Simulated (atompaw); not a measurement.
**Boron: generating and testing a PAW (atompaw) potential**

Task: generate the file, and judge it by its logarithmic derivatives, its ghosts and its cutoff.

Method: atompaw 4.2.0.5, PBE, scalar-relativistic.

## 1. Settings

The settings as typed:

| Quantity | Value |
| --- | --- |
| element | boron (B, Z = 5) |
| type | PAW |
| frozen core | [He] |
| valence charge | 3 |
| reference configuration | 2s2 2p1 |
| partial waves | 2s (bound): rc 3.84 bohr; 2s channel at 4.15 Ry: rc 3.84 bohr; 2p (bound): rc 3.84 bohr; 2p channel at 3 Ry: rc 3.84 bohr; 3d channel at 0.25 Ry: rc 3.84 bohr; 3d channel at 0.7 Ry: rc 3.84 bohr |
| local potential | bessel scheme, radius 3.78 bohr |
| core correction | smooth core density matched at 3.32 bohr |
| augmentation charge | sinc compensation charge, radius 3.32 bohr; PAW radius 3.84 bohr; waves and projectors: custom rrkj vanderbiltortho |

An earlier all-electron run gives the scale for the radii.

All-electron outer shells of the reference configuration (PBE, scalar-relativistic, ld1.x):

```tsv
shell	level (eV)	outermost node (bohr)	outermost maximum (bohr)
1s	-180.59	–	0.21
2s	-9.44	0.46	1.52
2p	-3.61	–	1.57
```

## 2. The generation run

B.input reads:

```
B 5
GGA-PBE scalarrelativistic loggrid 1500 logderivrange -3 5 201
2 2 0 0 0 0
2 1 1
0 0 0
c
v
v
2
3.84 3.32 3.78 3.32
y
4.15
n
y
3
n
y
0.25
y
0.7
n
custom rrkj vanderbiltortho sinc
bessel
3.84
3.84
3.84
3.84
3.84
3.84
PWSCFOUT
UPFDX 0.0125d0 UPFXMIN -7.d0 UPFZMESH 5.d0
END
```

Command:

```bash
$ atompaw < B.input > B.log
```

What the program wrote to the file B (summary file):

```text
 Completed calculations for B (AE)

 Exchange-correlation type: GGA, Perdew-Burke-Ernzerhof

 Radial integration grid is logarithmic 
 r0 =   1.4561695E-03 h =   7.2808477E-03   n =      1500 rmax =   8.0000000E+01

 Scalar relativistic calculation

 AEatom converged in  22 iterations
   nz     =   5.00
   delta  =       1.504123320293E-17

 All Electron Orbital energies:         
  n  l      occupancy      energy
  1  0      2.0000000E+00 -1.3273129E+01
  2  0      2.0000000E+00 -6.9405349E-01
  2  1      1.0000000E+00 -2.6509610E-01

 Total energy
   Total                    :      -49.20639447742537

 ---
 Completed calculations for B (SC)

 Exchange-correlation type: GGA, Perdew-Burke-Ernzerhof

 Radial integration grid is logarithmic 
 r0 =   1.4561695E-03 h =   7.2808477E-03   n =      1500 rmax =   8.0000000E+01

 Scalar relativistic calculation

 SCatom converged in   1 iterations
   nz     =   5.00
   delta  =       2.629800947846E-17

 Valence Electron Orbital energies:         
  n  l      occupancy      energy
   2  0      2.0000000E+00 -6.9405349E-01
   2  1      1.0000000E+00 -2.6509610E-01

 Total energy
   Total                    :      -49.20639447679446
   Valence                  :      -10.96701809096594

 PAW parameters: 
       lmax =            2
         rc =    3.8403066874186678     
        irc =         1083
   rc_shape =    3.3197047097465124     
    rc_vloc =    3.7847694463135140     
    rc_core =    3.3197047097465124     
   Vloc: truncated form - Vps(r)=A.sin(qr)/r for r<rc
   Projector type: RRKJ pseudization + Vanderbilt ortho.
   Sinc^2 compensation charge shape zeroed at   3.3197E+00

 Number of basis functions     6
 No.   n  nodes  l      Energy         Cp coeff         Occ
  1    2    1    0   -0.6940535E+00 -0.2106465E+03  0.2000000E+01
  2  999    2    0    0.4150000E+01  0.7197792E+00  0.0000000E+00
  3    2    0    1   -0.2650961E+00  0.3693976E+02  0.1000000E+01
  4  999    1    1    0.3000000E+01 -0.1576419E+02  0.0000000E+00
  5  999    0    2    0.2500000E+00  0.6628152E+03  0.0000000E+00
  6  999    1    2    0.7000000E+00  0.1927557E+03  0.0000000E+00

 Eigenvalues of overlap operator (in the basis of projectors):
    1        3.23101372E-04
    2        4.47066860E-01
    3        9.37107869E-01
    4        7.31281396E+01
    5        2.52999404E+02
    6        7.42598541E+05

 Orbital leakage outside PAW augmentation regions
   orb  is_core?  %out_of_sphere
   1 0    T           0.00
   2 0    F           3.55
   2 1    F          11.29

 Summary of PAW energies
   Total valence energy     :    -10.96701835711264
   Smooth energy            :      1.00373146835246
   One center               :    -11.97074982546510
   Smooth kinetic           :      1.06002529982909
   Vloc energy              :      0.71189831051008
   Smooth exch-corr         :     -0.89214985960922
   One-center xc            :     -6.70619963960116
```

It took 0.55 s on 1 thread of Intel Xeon 6975P-C, shared host.

Partial waves on a coarse radial grid (AE all-electron, PS pseudo):

```tsv
r (bohr)	2p AE	2p PS	2s AE	2s PS
0.148	0.0533	0.0050	-0.3039	0.0793
0.295	0.1552	0.0196	-0.2230	0.1565
0.443	0.2636	0.0433	-0.0256	0.2311
0.591	0.3611	0.0750	0.1833	0.3011
0.738	0.4415	0.1131	0.3633	0.3648
0.886	0.5065	0.1563	0.5065	0.4219
1.034	0.5567	0.2027	0.6117	0.4711
1.182	0.5922	0.2501	0.6815	0.5116
1.329	0.6144	0.2965	0.7208	0.5429
1.477	0.6253	0.3406	0.7360	0.5653
1.625	0.6269	0.3805	0.7323	0.5786
1.772	0.6210	0.4147	0.7146	0.5832
1.920	0.6091	0.4425	0.6867	0.5796
2.068	0.5928	0.4632	0.6521	0.5687
2.215	0.5734	0.4763	0.6135	0.5514
2.363	0.5515	0.4822	0.5725	0.5286
2.511	0.5281	0.4813	0.5307	0.5014
2.658	0.5039	0.4742	0.4896	0.4713
2.806	0.4792	0.4619	0.4494	0.4390
2.954	0.4546	0.4455	0.4109	0.4056
3.102	0.4302	0.4262	0.3745	0.3723
3.249	0.4066	0.4051	0.3406	0.3399
3.397	0.3835	0.3832	0.3089	0.3088
3.545	0.3612	0.3612	0.2795	0.2796
3.692	0.3400	0.3400	0.2527	0.2527
3.840	0.3195	0.3195	0.2279	0.2279
```

## 3. Does it scatter like the atom?

Taken from the files of the generation run. The phase is arctan(r·u′/u) with u = r·R, unwrapped, with energies in Ry. A pole is an energy at which the radial function vanishes at the test radius. The pseudo phase is shifted by a multiple of π to meet the all-electron one at the reference energy. Levels narrower than the energy grid can be missing from the poles. The last column is the largest difference on the grid between −1 and +1 Ry.

```tsv
channel	radius (bohr)	reference (Ry)	poles AE	poles PS	window around the reference with phases within 0.05 rad (Ry)	largest difference near zero (rad)
s	3.84	-0.69	-0.61, 1.86	-0.50	-0.7 to -0.6	2.508
p	3.84	-0.27	-0.13, 1.96	-0.08, 2.41	-0.3 to -0.2	1.674
d	3.84	0.25	1.37, 4.21	1.38, 4.88	below 2.2	0.000
```

Phases (rad) along the scan:

```tsv
E (Ry)	s AE	s PS	p AE	p PS
-3.00	1.413	1.548	1.417	1.427
-2.52	1.396	1.524	1.403	1.416
-2.04	1.373	1.505	1.383	1.400
-1.56	1.333	1.482	1.352	1.378
-1.08	1.231	1.435	1.298	1.338
-0.60	-1.589	-1.507	1.127	1.206
-0.12	-1.907	-1.635	-1.584	-1.529
0.36	-2.441	-1.663	-1.998	-1.744
0.84	-4.194	-1.685	-3.520	-1.846
1.32	-4.579	-1.710	-4.500	-2.048
1.80	-4.702	-1.742	-4.677	-3.503
2.28	-4.783	-1.792	-4.774	-4.635
2.76	-4.879	-1.891	-4.885	-4.868
3.24	-5.111	-2.209	-5.200	-5.155
3.72	-6.772	-3.795	-7.204	-6.266
4.20	-7.598	-4.457	-7.667	-7.359
4.68	-7.740	-4.607	-7.774	-7.604
```

## 4. Plane-wave convergence, by spherical Bessel functions

A separate test, outside the generator: the pseudo-atom's Hamiltonian at the reference potential is diagonalised in spherical Bessel functions j_l(qr) that vanish at 20 bohr, with q² up to the cutoff.

All-electron valence levels (Ry): 2s -0.6941, 2p -0.2651. The lowest levels of each channel (Ry) by cutoff; the last column sums, over occupied levels, occupation times the distance from the level at 400 Ry. A positive value at high cutoff is not a bound level.

```tsv
cutoff (Ry)	s #1	s #2	p #1	d #1	f #1	Σ f·Δε (mRy)
6	-3.6583	-0.6940	-0.2650	0.0661	0.1129	0.2
8	-4.0518	-0.6940	-0.2651	0.0661	0.1129	0.0
10	-4.0690	-0.6940	-0.2651	0.0661	0.1129	0.0
400	-4.1256	-0.6940	-0.2651	0.0661	0.1129	0.0
```

The sum stays within 10 mRy from 6 Ry or less and within 1 mRy from 6 Ry or less. The sum leaves out empty levels, which can need more. Ghost test: ghost state, bound below the all-electron valence or empty levels of the same l: s at -56.1 eV.

## 5. Summary of results

```
                                                quantity                          value
               cutoffs for 10 and 1 mRy, occupied levels  6 Ry or less and 6 Ry or less
                                            bound ghosts                 s at -56.13 eV
largest phase difference near zero energy, channels read                      2.508 rad
         lowest eigenvalue of the overlap (Bessel basis)                      0.013 (s)
        share of valence orbitals outside the PAW sphere                2s 4 %, 2p 11 %
                                                UPF file                        written
```

What this shows: It has a bound ghost (s), a state that the atom doesn't have, and that rules the file out. The potential is soft on the atom: the looser tolerance needs 6 Ry or less. Near zero energy the largest phase difference among the channels read is 2.51 rad, in the s channel (at the energies tabulated).
